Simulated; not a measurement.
# CsPdC3: the cost of one run

Program: an electronic-structure code. Level of theory: DFT PBE, scalar-relativistic, plane waves, PAW. These are calculated values, not measurements.

### 1 The system as given

It takes space group P4mm (No. 99, tetragonal). Conventional cell: a = 4.128 Å, b = 4.128 Å, c = 4.197 Å, α = 90.00°, β = 90.00°, γ = 90.00°. Around Cs (site symmetry 4mm) lie 12 C at 2.88 to 3.01 Å. Pd (site symmetry 4mm) is surrounded by 6 C at 1.91 to 2.28 Å. C (site symmetry 4mm) has 2 Pd at 1.91 to 2.28 Å in its first shell of neighbours. C (site symmetry 2mm) has 2 Pd at 2.07 Å and 4 Cs at 2.88 to 3.01 Å in its first shell of neighbours.

Structure file:

```
Cs Pd C
1.0
     4.12758    0.00000    0.00000
     0.00000    4.12758    0.00000
     0.00000    0.00000    4.19679
Cs Pd C
1 1 3
Direct
  0.00000 0.00000 0.01800
  0.50000 0.50000 0.50000
  0.50000 0.50000 0.04400
  0.50000 0.00000 0.54000
  0.00000 0.50000 0.54000
```

This is candidate A: KNbO3 type (P4mm, No. 99).

(A quick probe on a coarse mesh, which set the mesh and smearing, is not shown.)

### 3 Rough relaxation on the coarse mesh (candidate A)

Input file input.yaml:

```yaml
crystal:
  lattice:
    - [4.1275812601, 0.0, 0.0]
    - [0.0, 4.1275812601, 0.0]
    - [0.0, 0.0, 4.1967874524]
  atoms:
    - { symbol: Cs, position: [0.0, 0.0, 0.018] }
    - { symbol: Pd, position: [0.5, 0.5, 0.5] }
    - { symbol: C, position: [0.5, 0.5, 0.044] }
    - { symbol: C, position: [0.5, 0.0, 0.54] }
    - { symbol: C, position: [0.0, 0.5, 0.54] }
basis:
  ecutwfc: 420
kpoints:
  mp_grid: { grid: [4, 4, 4] }
hamiltonian:
  xc: pbe
scf:
  occupations: { method: gaussian, width: 0.1 }
  lower_state_search: "off"
output:
  forces: true
  stress: true
  eigenvalues: true
relax:
  adjacent_minimum: "off"
  f_tol: 0.04
  max_steps: 70
  cell: { stress_tol: 0.4 }
```

Launch:

```console
dft run input.yaml --threads 1 --pin off --max-ram 2560MiB --backend cpu --events-out ev --progress --plain --runs-dir out
```

Q: Estimate wall time and peak memory on 1 thread of Arm Neoverse V1, shared host.

About 2.3 min, with a peak of 0.35 GiB.
